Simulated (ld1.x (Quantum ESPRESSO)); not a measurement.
**Pm, TM: a sweep of the radius of the model core**

Aim: generate and test one potential in full, then change the radius of the model core and see what happens to hardness, ghosts and transferability.

Program: ld1.x (Quantum ESPRESSO) 7.5. Reference atom: LDA (PZ), scalar-relativistic, spherical and spin-unpolarised. All values are calculated.

3 further runs of the same task are left out: 3 that didn't finish.

### 1 Starting point

Typed settings, in words:

```json
{"element": "promethium (Pm, Z = 61)", "type": "norm-conserving Troullier–Martins (Kleinman–Bylander form)", "frozen core": "[Kr] 4d10 5s2", "valence charge": "13", "reference configuration": "4f5 5p6 5d0.5 6s1.5 6p0", "partial waves": "5p (bound): rc 2.05 bohr; 5d (bound): rc 2.35 bohr; 4f (bound): rc 1.20 bohr; 6s (bound): rc 3.65 bohr", "local potential": "the s channel", "core correction": "Bessel-smoothed model core inside 1.20 bohr"}
```

The nodes and maxima of the atom's own shells, from an earlier all-electron run, set the scale for the radii.

All-electron outer shells of the reference configuration (LDA (PZ), scalar-relativistic, ld1.x):

```
shell  level (eV)  outermost node (bohr)  outermost maximum (bohr)
   4d     -122.05                   0.29                      0.60
   5s      -41.34                   0.70                      1.29
   5p      -22.14                   0.75                      1.46
   6s       -3.47                   1.74                      3.72
   4f       -1.74                      –                      0.64
   5d       -1.60                   0.86                      2.26
   6p       -1.17                   2.10                      5.15
```

### 2 The first potential

Contents of Pm.in:

```
 &input
   title='Pm', zed=61., rel=1, dft='PZ', iswitch=3,
   config='[Xe] 4f5 5d0.5 6s1.5 6p0',
   nld=4, rlderiv=3.95, eminld=-4.0, emaxld=5.0, deld=0.02
 /
 &inputp
   pseudotype=2, tm=.true., lloc=0,
   nlcc=.true., new_core_ps=.true., rcore=1.20,
   file_pseudopw='Pm.UPF', file_wfcaegen='ae.wfc', file_wfcncgen='nc.wfc', file_beta='beta', file_chi='chi'
 /
4
5P  2  1   6.00   0.00  2.05  2.05  0.0
5D  3  2   0.50   0.00  2.35  2.35  0.0
4F  4  3   5.00   0.00  1.20  1.20  0.0
6S  1  0   1.50   0.00  3.65  3.65  0.0
 &test
   configts(1)='4f5 5p6 5d0.5 6s1.5 6p0'
 /
```

Started as:

```bash
$ ld1.x < Pm.in > Pm.out
```

What the program wrote to Pm.out (without the banner and most projector matrices):

```text
     Program LD1 v.7.5
     --------------------------- All-electron run ----------------------------

     Pm
     scalar relativistic calculation

     atomic number is 61.00
     dft =PZ   lsd =0 sic =0 latt =0  beta=0.20 tr2=1.0E-14
     Exchange-correlation= PZ
                           (   1   1   0   0   0   0   0)
     mesh =1259 r(mesh) = 100.89962 a.u. xmin = -7.00 dx = 0.01250
     1 Ry =  13.60569312 eV, c = 137.03599908

     n l     nl                  e(Ry)          e(Ha)          e(eV)
     1 0     1S 1( 2.00)     -3305.9420     -1652.9710    -44979.6325
     2 0     2S 1( 2.00)      -537.5462      -268.7731     -7313.6887
     2 1     2P 1( 6.00)      -480.2584      -240.1292     -6534.2485
     3 0     3S 1( 2.00)      -117.1497       -58.5749     -1593.9035
     3 1     3P 1( 6.00)       -99.1611       -49.5805     -1349.1554
     4 0     4S 1( 2.00)       -23.2227       -11.6114      -315.9614
     4 1     4P 1( 6.00)       -17.3152        -8.6576      -235.5853
     3 2     3D 1(10.00)       -74.4471       -37.2235     -1012.9042
     5 0     5S 1( 2.00)        -3.0381        -1.5191       -41.3357
     5 1     5P 1( 6.00)        -1.6272        -0.8136       -22.1387
     4 2     4D 1(10.00)        -8.9703        -4.4852      -122.0476
     4 3     4F 1( 5.00)        -0.1281        -0.0641        -1.7431
     5 2     5D 1( 0.50)        -0.1176        -0.0588        -1.5995
     6 0     6S 1( 1.50)        -0.2552        -0.1276        -3.4720
     6 1     6P 1( 0.00)        -0.0859        -0.0429        -1.1686

     final scf error:  5.7E-15 reached in  30 iterations

     Etot =  -20026.968813 Ry,  -10013.484406 Ha, -272480.791853 eV

     Ekin =   21356.905176 Ry,   10678.452588 Ha,  290575.497877 eV
     Encl =  -48713.288403 Ry,  -24356.644202 Ha, -662778.053028 eV
     Eh   =    7772.569373 Ry,    3886.284686 Ha,  105751.193660 eV
     Exc  =    -443.154958 Ry,    -221.577479 Ha,   -6029.430362 eV

     normalization and overlap integrals

     s(1S/1S) =  1.000000  <r> =   0.0232  <r2> =    0.0007  r(max) =   0.0148
     s(2S/2S) =  1.000000  <r> =   0.0990  <r2> =    0.0116  r(max) =   0.0843
     s(2P/2P) =  1.000000  <r> =   0.0871  <r2> =    0.0093  r(max) =   0.0673
     s(3S/3S) =  1.000000  <r> =   0.2608  <r2> =    0.0777  r(max) =   0.2379
     s(3P/3P) =  1.000000  <r> =   0.2590  <r2> =    0.0777  r(max) =   0.2350
     s(4S/4S) =  1.000000  <r> =   0.5932  <r2> =    0.3972  r(max) =   0.5497
     s(4P/4P) =  1.000000  <r> =   0.6281  <r2> =    0.4488  r(max) =   0.5779
     s(3D/3D) =  1.000000  <r> =   0.2363  <r2> =    0.0657  r(max) =   0.1924
     s(5S/5S) =  1.000000  <r> =   1.4401  <r2> =    2.3367  r(max) =   1.2861
     s(5P/5P) =  1.000000  <r> =   1.7002  <r2> =    3.2953  r(max) =   1.4574
     s(4D/4D) =  1.000000  <r> =   0.6885  <r2> =    0.5505  r(max) =   0.6000
     s(4F/4F) =  1.000001  <r> =   1.0762  <r2> =    1.6747  r(max) =   0.6387
     s(5D/5D) =  1.000000  <r> =   3.4504  <r2> =   15.0270  r(max) =   2.2572
     s(6S/6S) =  1.000000  <r> =   4.3953  <r2> =   21.9904  r(max) =   3.7215
     s(6P/6P) =  1.000000  <r> =   6.1902  <r2> =   44.0612  r(max) =   5.1507

     ------------------------ End of All-electron run ------------------------

     --------------------- Generating NC pseudopotential ---------------------

      Generating local pot.: lloc=0, matching radius rcloc =   3.6500

      Computing core charge for nlcc:

       r > 1.21 : true rho core
      Core charge pseudized with two Bessel functions
      Integrated core pseudo-charge :  13.31

      Wfc   5P  rcut= 2.042  Using Troullier-Martins method

      Wfc   5D  rcut= 2.373  Using Troullier-Martins method

      Wfc   4F  rcut= 1.208  Using Troullier-Martins method

     ------------------- End of pseudopotential generation -------------------

     [... the all-electron block is printed once more ...]


     Computing logarithmic derivative in   3.93691
     Computing logarithmic derivative in   3.93691
     Computing the partial wave expansion
       no projector for channel:   0
     R is outside the sphere for l=    1 j= 0.00
     R is outside the sphere for l=    2 j= 0.00
     R is outside the sphere for l=    3 j= 0.00

     ---------------------- Testing the pseudopotential ----------------------

     Pm
     scalar relativistic calculation

     atomic number is 61.00   valence charge is 13.00
     dft =PZ   lsd =0 sic =0 latt =0  beta=0.20 tr2=1.0E-14
     mesh =1259 r(mesh) = 100.89962 xmin = -7.00 dx = 0.01250

     n l     nl             e AE (Ry)        e PS (Ry)    De AE-PS (Ry)
     4 3     4F   1( 5.00)       -0.12812       -0.12808       -0.00003
     2 1     5P   1( 6.00)       -1.62717       -1.62717        0.00001
     3 2     5D   1( 0.50)       -0.11756       -0.11756       -0.00000
     1 0     6S   1( 1.50)       -0.25519       -0.25519        0.00000
     3 1     6P   1( 0.00)       -0.08589       -0.06873       -0.01716  !

     eps = 1.9E-15  iter = 17

     Etot =  -20026.968813 Ry,  -10013.484406 Ha, -272480.791853 eV
     Etotps =  -125.684073 Ry,     -62.842036 Ha,   -1710.018924 eV

     Ekin =     133.705521 Ry,      66.852760 Ha,    1819.156282 eV
     Encl =    -150.206397 Ry,     -75.103198 Ha,   -2043.662137 eV
     Ehrt =      90.545827 Ry,      45.272914 Ha,    1231.938738 eV
     Ecxc =     -45.905138 Ry,     -22.952569 Ha,    -624.571224 eV
     (Ecc =     -26.329442 Ry,     -13.164721 Ha,    -358.230310 eV)
     Epseu=    -153.823886 Ry,     -76.911943 Ha,   -2092.880583 eV

     ---------------------- End of pseudopotential test ----------------------
```

Wall time 3.4 s (1 thread, shared host). This counts the later configuration tests of the new file too.

All-electron and pseudo partial waves u(r) = r·R(r), from the program's wave files:

```
r (bohr)    5p AE   5p PS
   0.182   0.3001  0.0255
   0.365  -0.2536  0.1009
   0.548  -0.4223  0.2208
   0.730  -0.0562  0.3739
   0.912   0.3758  0.5433
   1.095   0.6828  0.7030
   1.277   0.8403  0.8194
   1.460   0.8849  0.8698
   1.642   0.8562  0.8521
   1.825   0.7866  0.7863
   2.007   0.6988  0.6988
   2.190   0.6060  0.6060
   2.372   0.5170  0.5170
   2.555   0.4353  0.4353
   2.738   0.3630  0.3630
   2.920   0.3008  0.3008
   3.102   0.2479  0.2479
   3.285   0.2031  0.2031
   3.468   0.1659  0.1659
   3.650   0.1352  0.1352
   3.832   0.1100  0.1100
   4.015   0.0891  0.0891
   4.198   0.0721  0.0721
   4.380   0.0583  0.0583
   4.562   0.0471  0.0471
   4.745   0.0379  0.0379
```

(Part 1 of 3 ends here.)
